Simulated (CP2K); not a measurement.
**IPEA1-xTB run of C2H5Ge2 (SMILES [GeH2][C]#[C][GeH3])**

What is the energy difference between two shapes of C2H5Ge2 at IPEA1-xTB? 

The results are computed with CP2K 2026.2.

3 further runs of the same task are left out: 3 that didn't finish.

### 1 Starting point

C2H5Ge2: 9 atoms, total charge 0, spin state doublet. As SMILES, `[GeH2][C]#[C][GeH3]`. Geometry: a rough force-field guess.

Bond lengths: Ge1–C2 1.847 Å, C2–C3 1.193 Å, C3–Ge4 1.903 Å, Ge1–H5 1.596 Å, Ge1–H6 1.605 Å, Ge4–H7 1.508 Å, Ge4–H8 1.570 Å, Ge4–H9 1.612 Å. Some angles: Ge1–C2–C3 179.2°, C2–C3–Ge4 175.4°, C2–Ge1–H5 110.1°, C2–Ge1–H6 110.2°, C3–Ge4–H7 113.3°, C3–Ge4–H8 106.2°, C3–Ge4–H9 108.4°, H5–Ge1–H6 106.0°, H7–Ge4–H8 109.9°, H7–Ge4–H9 111.3°.

### 2 The energy at IPEA1-xTB

qs.inp

```
&FORCE_EVAL
   METHOD QS
   &DFT
      CHARGE 0
      MULTIPLICITY 2
      UNRESTRICTED_KOHN_SHAM T
      &QS
         METHOD XTB
         EPS_DEFAULT 1.0E-10
         &XTB
            GFN_TYPE TBLITE
            &TBLITE
               METHOD IPEA1
            &END
            CHECK_ATOMIC_CHARGES F
         &END
      &END
      &POISSON
         PERIODIC NONE
         POISSON_SOLVER ANALYTIC
      &END
      &SCF
         SCF_GUESS ATOMIC
         EPS_SCF 1.0E-06
         MAX_SCF 150
         ADDED_MOS 8
         &DIAGONALIZATION
            ALGORITHM STANDARD
         &END
         &MIXING
            METHOD DIRECT_P_MIXING
            ALPHA 0.4
         &END
      &END
      &PRINT
         &MOMENTS
            PERIODIC F
            REFERENCE COM
            MAX_MOMENT 1
         &END
         &MO ON
            ENERGIES T
            OCCUPATION_NUMBERS T
            NDIGITS 6
            &EACH
               QS_SCF 0
            &END
            ADD_LAST NUMERIC
         &END
         &HIRSHFELD OFF
         &END
      &END
   &END
   ! atoms, cell and kinds
   &SUBSYS
      &CELL
         ABC [angstrom] 18.8 22.4 21.3
         PERIODIC NONE
      &END
      &COORD
         Ge     8.943350    13.289100     9.295750
         C      9.052650    11.691600    10.216350
         C      9.125950    10.652600    10.797350
         Ge     9.393650     9.022100    11.740850
         H      7.998350    13.123100     8.019950
         H      8.254050    14.410800    10.213550
         H     10.801650     8.493700    11.629750
         H      8.385050     7.989200    11.124850
         H      8.972350     9.249100    13.280050
      &END
   &END
&END

&GLOBAL
   PROJECT_NAME qs
   RUN_TYPE ENERGY
   PRINT_LEVEL MEDIUM
&END
```

On the command line:

```sh
$ OMP_NUM_THREADS=1 cp2k.psmp qs.inp > qs.out
```

Standard output:

```text
CP2K| version string:                                       CP2K version 2026.2
[...]
 GLOBAL| Method name                                                        CP2K
[...]
 GLOBAL| Run type                                                         ENERGY
[...]
                             - Atoms:                                          9
[...]
                             - Spherical basis functions:                     38
[...]
 Number of electrons:                                                         11
[...]
  *** SCF run converged in    14 steps ***
[...]
  Fermi energy:                                                -0.43276089393208
[...]
 TB_DIPOLE| Moment [Debye]         -0.44837007      -0.28576053       0.22072778
 TB_DIPOLE| Derivative [a.u.]       0.00000000       0.00000000       0.00000000
[...]
 ENERGY| Total FORCE_EVAL ( QS ) energy [hartree]            -11.909195400032095
[...]
```

It took 0.51 s on 1 thread of Arm Neoverse N1, shared host; peak memory 0.14 GiB.

### 3 The distorted shape

gas.inp

```
&GLOBAL
 PROJECT_NAME gas
 RUN_TYPE ENERGY
 PRINT_LEVEL MEDIUM
&END GLOBAL

&FORCE_EVAL
 METHOD Quickstep
 &DFT
  CHARGE 0
  MULTIPLICITY 2
  UKS T
  &QS
   METHOD XTB
   EPS_DEFAULT 1.0E-10
   &XTB
    GFN_TYPE TBLITE
    &TBLITE
     METHOD IPEA1
    &END TBLITE
    CHECK_ATOMIC_CHARGES F
   &END XTB
  &END QS
  ! no periodic images
  &POISSON
   PERIODIC NONE
   POISSON_SOLVER ANALYTIC
  &END POISSON
  &SCF
   SCF_GUESS ATOMIC
   EPS_SCF 1.0E-06
   MAX_SCF 150
   ADDED_MOS 8
   &DIAGONALIZATION
    ALGORITHM STANDARD
   &END DIAGONALIZATION
   &MIXING
    METHOD DIRECT_P_MIXING
    ALPHA 0.4
   &END MIXING
  &END SCF
  &PRINT
   &MOMENTS
    PERIODIC F
    REFERENCE COM
    MAX_MOMENT 1
   &END MOMENTS
   &MO ON
    ENERGIES T
    OCCUPATION_NUMBERS T
    NDIGITS 6
    &EACH
     QS_SCF 0
    &END EACH
    ADD_LAST NUMERIC
   &END MO
   &HIRSHFELD OFF
   &END HIRSHFELD
  &END PRINT
 &END DFT
 &SUBSYS
  ! vacuum box
  &CELL
   ABC [angstrom] 18.9 22.3 21.3
   PERIODIC NONE
  &END CELL
  &COORD
   Ge     8.831442    13.206011     9.199753
   C      8.988778    11.728968    10.246506
   C      9.099676    10.821022    10.827253
   Ge     9.385465     8.958351    11.700983
   H      8.002722    13.031295     7.985971
   H      8.241696    14.324906    10.125481
   H     10.897278     8.455008    11.552113
   H      8.322601     7.975095    10.974980
   H      8.988160     9.270913    13.314029
  &END COORD
 &END SUBSYS
&END FORCE_EVAL
```

On the command line:

```sh
$ OMP_NUM_THREADS=1 cp2k.psmp -i gas.inp -o gas.out
```

Standard output:

```text
CP2K| version string:                                       CP2K version 2026.2
[...]
 GLOBAL| Method name                                                        CP2K
[...]
 GLOBAL| Run type                                                         ENERGY
[...]
                             - Atoms:                                          9
[...]
                             - Spherical basis functions:                     38
[...]
 Number of electrons:                                                         11
[...]
  *** SCF run converged in    15 steps ***
[...]
  Fermi energy:                                                -0.41956001085365
[...]
 TB_DIPOLE| Moment [Debye]         -0.32760985      -1.07016882       0.58351662
 TB_DIPOLE| Derivative [a.u.]       0.00000000       0.00000000       0.00000000
[...]
 ENERGY| Total FORCE_EVAL ( QS ) energy [hartree]            -11.819535501334572
[...]
```

Run time: 0.5 s. Hardware: 1 thread of Arm Neoverse N1, shared host; peak memory 0.14 GiB.

### 4 Outcome

At IPEA1-xTB:

```
                                                  quantity         value
                                 first shape: total energy  -11.90920 Eh
    first shape: dipole moment (from atomic charges alone)        0.58 D
           first shape: HOMO energy (highest over α and β)     -12.00 eV
            first shape: LUMO energy (lowest over α and β)     -11.56 eV
                             distorted shape: total energy  -11.81954 Eh
distorted shape: dipole moment (from atomic charges alone)        1.26 D
       distorted shape: HOMO energy (highest over α and β)     -11.65 eV
        distorted shape: LUMO energy (lowest over α and β)     -11.18 eV
                    energy change with the atoms displaced      2.440 eV
```

In words: With the atoms displaced the energy rises by 2.44 eV (56 kcal/mol). The first shape isn't relaxed at this level, so the change isn't measured from a minimum. The dipole (first shape) comes from point charges on the atoms alone, without atomic dipoles, so it is partial. The dipole (distorted shape) comes from point charges on the atoms alone, without atomic dipoles, so it is partial.
